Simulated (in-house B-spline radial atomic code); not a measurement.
# Fl⁷⁰⁺: excited configurations

Wanted: excitation energies of Fl⁷⁰⁺ as differences of total energies (ΔSCF).

The numbers are computed with in-house B-spline radial atomic code version 1 (Dirac-Hartree-Fock, average of configuration, Fermi nucleus, basis-set limit), except any that are marked as measured or tabulated.

## (1) The system

```
element       : flerovium (Z = 114)
charge        : +70
electrons     : 44
configuration : [Kr] 4d8
Hamiltonian   : Dirac-Coulomb
nucleus       : Fermi, rms radius 6.104 fm
```

Outer shells as boxes (Hund's rule):

[Kr] 4d8
```
[Kr] core
4d [↑↓][↑↓][↑↓][↑ ][↑ ]
```

The boxes draw the filling by Hund's rule, which heavy ions in jj coupling don't follow; these runs average over all states of the configuration.

The configuration is taken from the isoelectronic series, and need not be the lowest at this charge.

Settings, as recorded:

```ini
Z = 114
electrons = 44.0
configuration = [Kr] 4d8
hamiltonian = dirac
method = hf
spin_polarised = False
nucleus = fermi
rms_radius = 6.103572572549927
mass_number = 290
atomic_mass = 290.191875
speed_of_light = 137.035999084
```

From the earlier run of the reference: total energy -45487.347096 hartree. Levels, eight at most:

| orbital | occupation | energy (eV) | <r> (bohr) |
| --- | --- | --- | --- |
| 3p3/2 | 4 | -12011.4 | 0.1178 |
| 3d3/2 | 4 | -11238.1 | 0.1004 |
| 3d5/2 | 6 | -10736.3 | 0.1067 |
| 4s1/2 | 2 | -7095.11 | 0.2103 |
| 4p1/2 | 2 | -6849.69 | 0.2047 |
| 4p3/2 | 4 | -5849.49 | 0.2394 |
| 4d3/2 | 3.2 | -5486.76 | 0.2271 |
| 4d5/2 | 4.8 | -5316.25 | 0.2358 |

## (2) [Ar] 3d9 4s2 4p6 4d8 8f1

Settings: those of step 1 with these lines changed.

```diff
@@ -2,3 +2,3 @@
 electrons = 44.0
-configuration = [Kr] 4d8
+configuration = [Ar] 3d9 4s2 4p6 4d8 8f1
 hamiltonian = dirac
```

Results of the run (chosen fields of its result record, rounded):

```text
status: converged
iterations: 8
energy [hartree]: {"total": -45127.548303, "kinetic": 67629.8752801, "nuclear": -119820.116255, "coulomb": 7563.61778191, "exact_exchange": -500.925109626}
breit [hartree]: {"gaunt": 90.8605, "retardation": -8.889738, "frequency_dependence": -2.760615}
qed [hartree]: {"uehling": -35.42064, "wichmann_kroll": 2.258291}
recoil [hartree]: 0.04260609
orbitals [hartree, bohr; first row names the columns]:
  - ["name", "occ", "eps", "<r>"]
  - ["1s1/2", 2.0, -7592.1672, 0.0094845]
  - ["2s1/2", 2.0, -1697.5514, 0.038829]
  - ["2p1/2", 2.0, -1658.7812, 0.029954]
  - ["2p3/2", 4.0, -1216.4748, 0.043642]
  - ["3s1/2", 2.0, -576.69832, 0.10224]
  - ["3p1/2", 2.0, -558.23865, 0.094265]
  - ["3p3/2", 4.0, -447.23437, 0.11741]
  - ["3d3/2", 3.6, -419.66459, 0.099729]
  - ["3d5/2", 5.4, -401.04351, 0.10589]
  - ["4s1/2", 2.0, -264.56571, 0.20914]
  - ["4p1/2", 2.0, -255.65425, 0.20342]
  - ["4p3/2", 4.0, -218.35585, 0.23777]
  - ["4d3/2", 3.2, -205.22339, 0.22543]
  - ["4d5/2", 4.8, -198.83379, 0.23409]
  - ["8f5/2", 0.42857, -41.859999, 1.187]
  - ["8f7/2", 0.57143, -41.64592, 1.1938]
sum_r [bohr^k]: {"-1": 1052.128, "1": 6.936675, "2": 2.774655}
energy_minus_base [hartree]: 359.798793
```

It took 0.51 s on 1 thread, shared host.

energy_minus_base is the energy less that of the reference run.

## (3) Run with [Ar] 3d9 4s2 4p6 4d8 8s1

Settings: those of step 2 with these lines changed.

```diff
@@ -2,3 +2,3 @@
 electrons = 44.0
-configuration = [Ar] 3d9 4s2 4p6 4d8 8f1
+configuration = [Ar] 3d9 4s2 4p6 4d8 8s1
 hamiltonian = dirac
```

Result record:

```text
status: converged
iterations: 8
energy [hartree]: {"total": -45135.1468651, "kinetic": 67649.9588293, "nuclear": -119850.916129, "coulomb": 7566.79811178, "exact_exchange": -500.987676956}
breit [hartree]: {"gaunt": 90.89087, "retardation": -8.893096, "frequency_dependence": -2.760029}
qed [hartree]: {"uehling": -35.43763, "wichmann_kroll": 2.259257}
recoil [hartree]: 0.04263193
orbitals [hartree, bohr; first row names the columns]:
  - ["name", "occ", "eps", "<r>"]
  - ["1s1/2", 2.0, -7592.0145, 0.0094845]
  - ["2s1/2", 2.0, -1697.4647, 0.03883]
  - ["2p1/2", 2.0, -1658.673, 0.029955]
  - ["2p3/2", 4.0, -1216.3873, 0.043643]
  - ["3s1/2", 2.0, -576.64464, 0.10224]
  - ["3p1/2", 2.0, -558.17525, 0.094266]
  - ["3p3/2", 4.0, -447.17352, 0.11741]
  - ["3d3/2", 3.6, -419.60172, 0.09973]
  - ["3d5/2", 5.4, -400.98187, 0.10589]
  - ["4s1/2", 2.0, -264.50927, 0.20913]
  - ["4p1/2", 2.0, -255.59073, 0.20342]
  - ["4p3/2", 4.0, -218.29015, 0.23776]
  - ["4d3/2", 3.2, -205.15683, 0.22542]
  - ["4d5/2", 4.8, -198.76704, 0.23409]
  - ["8s1/2", 1.0, -49.336183, 1.08]
sum_r [bohr^k]: {"-1": 1052.399, "1": 6.825727, "2": 2.476372}
energy_minus_base [hartree]: 352.20023
```

It took 0.41 s on 1 thread, shared host.

Radial density 4πr²n(r) and radial functions P(r) = rR(r):

| r (bohr) | 4πr²n | 3d5/2 | 4d5/2 | 8s1/2 |
| --- | --- | --- | --- | --- |
| 0.00119 | 97.40 | 0.0003 | 0.0002 | 0.1922 |
| 0.00181 | 136.9 | 0.0008 | 0.0006 | 0.2177 |
| 0.00277 | 178.5 | 0.0027 | 0.0019 | 0.2286 |
| 0.00424 | 207.7 | 0.0088 | 0.0061 | 0.2074 |
| 0.00648 | 208.3 | 0.0276 | 0.0189 | 0.1322 |
| 0.00991 | 184.0 | 0.0829 | 0.0567 | -0.0125 |
| 0.0151 | 177.7 | 0.2318 | 0.1576 | -0.1997 |
| 0.0232 | 217.3 | 0.6005 | 0.4023 | -0.3164 |
| 0.0354 | 221.6 | 1.3289 | 0.8606 | -0.1625 |
| 0.0541 | 183.6 | 2.3904 | 1.4130 | 0.2666 |
| 0.0828 | 213.6 | 3.1532 | 1.3693 | 0.3683 |
| 0.127 | 130.1 | 2.6148 | -0.1710 | -0.3441 |
| 0.194 | 101.9 | 1.0965 | -2.1407 | -0.2455 |
| 0.296 | 53.64 | 0.1673 | -1.8989 | 0.6425 |
| 0.452 | 3.002 | 0.0050 | -0.4568 | -0.7555 |
| 0.692 | 0.7209 | 0.0000 | -0.0192 | 0.8470 |
| 1.06 | 1.024 | 0.0000 | -0.0001 | -1.0118 |
| 1.62 | 0.2376 | 0.0000 | 0.0000 | -0.4874 |
| 2.47 | 2.308e-05 | 0.0000 | 0.0000 | -0.0048 |
| 3.78 | 1.693e-08 | 0.0000 | 0.0000 | -0.0001 |

On the record's full grid the radial density has clear maxima near r = 0.0052, 0.029, 0.083, 0.19, 0.69, 1.3 bohr.

X-ray form factor of the spherical density:

| sinθ/λ (1/Å) | f (electrons) |
| --- | --- |
| 0 | 44.000 |
| 0.1 | 43.821 |
| 0.2 | 43.325 |
| 0.3 | 42.610 |
| 0.4 | 41.786 |
| 0.6 | 40.030 |
| 0.8 | 38.038 |
| 1 | 35.632 |
| 1.4 | 30.330 |
| 1.8 | 25.379 |
| 2.5 | 18.899 |
| 4 | 12.595 |
| 6 | 7.763 |

## (4) Configuration [Ar] 3d9 4s2 4p6 4d8 8p1

Settings: those of step 3 with these lines changed.

```diff
@@ -2,3 +2,3 @@
 electrons = 44.0
-configuration = [Ar] 3d9 4s2 4p6 4d8 8s1
+configuration = [Ar] 3d9 4s2 4p6 4d8 8p1
 hamiltonian = dirac
```

Result record:

```text
status: converged
iterations: 8
energy [hartree]: {"total": -45132.1349445, "kinetic": 67639.8707985, "nuclear": -119835.891958, "coulomb": 7564.84786143, "exact_exchange": -500.961646333}
breit [hartree]: {"gaunt": 90.89505, "retardation": -8.894305, "frequency_dependence": -2.763034}
qed [hartree]: {"uehling": -35.42259, "wichmann_kroll": 2.25845}
recoil [hartree]: 0.04260256
orbitals [hartree, bohr; first row names the columns]:
  - ["name", "occ", "eps", "<r>"]
  - ["1s1/2", 2.0, -7592.0548, 0.0094845]
  - ["2s1/2", 2.0, -1697.4992, 0.03883]
  - ["2p1/2", 2.0, -1658.7175, 0.029955]
  - ["2p3/2", 4.0, -1216.4311, 0.043643]
  - ["3s1/2", 2.0, -576.68397, 0.10224]
  - ["3p1/2", 2.0, -558.22316, 0.094266]
  - ["3p3/2", 4.0, -447.22096, 0.11741]
  - ["3d3/2", 3.6, -419.64778, 0.09973]
  - ["3d5/2", 5.4, -401.02808, 0.10589]
  - ["4s1/2", 2.0, -264.54926, 0.20914]
  - ["4p1/2", 2.0, -255.63857, 0.20342]
  - ["4p3/2", 4.0, -218.33706, 0.23776]
  - ["4d3/2", 3.2, -205.20286, 0.22542]
  - ["4d5/2", 4.8, -198.81294, 0.23408]
  - ["8p1/2", 0.33333, -48.451242, 1.0862]
  - ["8p3/2", 0.66667, -45.260743, 1.1638]
sum_r [bohr^k]: {"-1": 1052.266, "1": 6.883602, "2": 2.623488}
energy_minus_base [hartree]: 355.212151
```

It took 0.77 s on 1 thread, shared host.

## (5) Run with [Ar] 3d10 4s2 4p5 4d8 4f1

Settings: those of step 4 with these lines changed.

```diff
@@ -2,3 +2,3 @@
 electrons = 44.0
-configuration = [Ar] 3d9 4s2 4p6 4d8 8p1
+configuration = [Ar] 3d10 4s2 4p5 4d8 4f1
 hamiltonian = dirac
```

Result record:

```text
status: converged
iterations: 8
energy [hartree]: {"total": -45439.7991847, "kinetic": 67878.4201195, "nuclear": -120632.083392, "coulomb": 7824.22466939, "exact_exchange": -510.360581565}
breit [hartree]: {"gaunt": 91.21313, "retardation": -8.932757, "frequency_dependence": -2.738022}
qed [hartree]: {"uehling": -35.37844, "wichmann_kroll": 2.25521}
recoil [hartree]: 0.04268666
orbitals [hartree, bohr; first row names the columns]:
  - ["name", "occ", "eps", "<r>"]
  - ["1s1/2", 2.0, -7584.5794, 0.009484]
  - ["2s1/2", 2.0, -1689.4472, 0.038834]
  - ["2p1/2", 2.0, -1650.7165, 0.029959]
  - ["2p3/2", 4.0, -1208.4173, 0.043663]
  - ["3s1/2", 2.0, -570.12438, 0.10248]
  - ["3p1/2", 2.0, -551.51446, 0.094571]
  - ["3p3/2", 4.0, -441.17277, 0.11794]
  - ["3d3/2", 4.0, -412.85264, 0.1004]
  - ["3d5/2", 6.0, -394.39226, 0.10666]
  - ["4s1/2", 2.0, -260.29662, 0.21033]
  - ["4p1/2", 1.6667, -251.52289, 0.20467]
  - ["4p3/2", 3.3333, -214.84624, 0.23934]
  - ["4d3/2", 3.2, -201.42924, 0.22719]
  - ["4d5/2", 4.8, -195.1755, 0.23587]
  - ["4f5/2", 0.42857, -180.8207, 0.20984]
  - ["4f7/2", 0.57143, -178.82209, 0.2137]
sum_r [bohr^k]: {"-1": 1059.249, "1": 5.869387, "2": 1.196461}
energy_minus_base [hartree]: 47.5479109
```

Wall time 0.46 s (1 thread, shared host).

## (6) Configuration [Kr] 4d7 8p1

Settings: those of step 5 with these lines changed.

```diff
@@ -2,3 +2,3 @@
 electrons = 44.0
-configuration = [Ar] 3d10 4s2 4p5 4d8 4f1
+configuration = [Kr] 4d7 8p1
 hamiltonian = dirac
```

Result record:

```text
status: converged
iterations: 8
energy [hartree]: {"total": -45335.7887371, "kinetic": 67838.5244065, "nuclear": -120348.456477, "coulomb": 7683.89055845, "exact_exchange": -509.747225438}
breit [hartree]: {"gaunt": 91.42254, "retardation": -8.949088, "frequency_dependence": -2.765166}
qed [hartree]: {"uehling": -35.40868, "wichmann_kroll": 2.25757}
recoil [hartree]: 0.04261792
orbitals [hartree, bohr; first row names the columns]:
  - ["name", "occ", "eps", "<r>"]
  - ["1s1/2", 2.0, -7587.4398, 0.0094845]
  - ["2s1/2", 2.0, -1692.9819, 0.038839]
  - ["2p1/2", 2.0, -1654.1505, 0.029962]
  - ["2p3/2", 4.0, -1212.0218, 0.043665]
  - ["3s1/2", 2.0, -573.77551, 0.10243]
  - ["3p1/2", 2.0, -555.20163, 0.094468]
  - ["3p3/2", 4.0, -444.74318, 0.11771]
  - ["3d3/2", 4.0, -416.43077, 0.10033]
  - ["3d5/2", 6.0, -397.94755, 0.10656]
  - ["4s1/2", 2.0, -263.36152, 0.2098]
  - ["4p1/2", 2.0, -254.33713, 0.20415]
  - ["4p3/2", 4.0, -217.34911, 0.23863]
  - ["4d3/2", 2.8, -204.22273, 0.22618]
  - ["4d5/2", 4.2, -197.90545, 0.23482]
  - ["8p1/2", 0.33333, -48.38047, 1.0878]
  - ["8p3/2", 0.66667, -45.197212, 1.1654]
sum_r [bohr^k]: {"-1": 1056.762, "1": 6.778035, "2": 2.587585}
energy_minus_base [hartree]: 151.558358
```

Wall time 0.72 s (1 thread, shared host).

## (7) All configurations in order

| net move | configuration | energy above the reference (eV) | largest <r> (bohr) |
| --- | --- | --- | --- |
| 4p → 4f | [Ar] 3d10 4s2 4p5 4d8 4f1 | 1293.84 | 0.239 |
| 4d → 8p | [Kr] 4d7 8p1 | 4124.11 | 1.17 |
| 3d → 8s | [Ar] 3d9 4s2 4p6 4d8 8s1 | 9583.86 | 1.08 |
| 3d → 8p | [Ar] 3d9 4s2 4p6 4d8 8p1 | 9665.82 | 1.16 |
| 3d → 8f | [Ar] 3d9 4s2 4p6 4d8 8f1 | 9790.62 | 1.19 |

Quantum defects of the promoted electron, δ = n − ζ/√(−2ε) with ζ = 71 and ε its orbital energy in hartree:

| promotion | δ |
| --- | --- |
| 4d → 8p | 0.618 |
| 3d → 8s | 0.852 |
| 3d → 8p | 0.624 |
| 3d → 8f | 0.229 |

The energies run from 1293.84 eV (4p → 4f) to 9790.62 eV (3d → 8f). Koopmans' estimate of the ionisation threshold is 5316.25 eV; 3 configurations exceed it by over 2 % and could autoionise. Of those tabulated, the defect is largest for 8s (0.85) and least for 8f (0.23); at this charge much of the defect is relativistic. Two partly filled shells share a symmetry and can mix in the average, which may lower the energy, for: 3d → 8s; 3d → 8p; 3d → 8f. These are averages over configurations, without correlation, not spectroscopic levels.
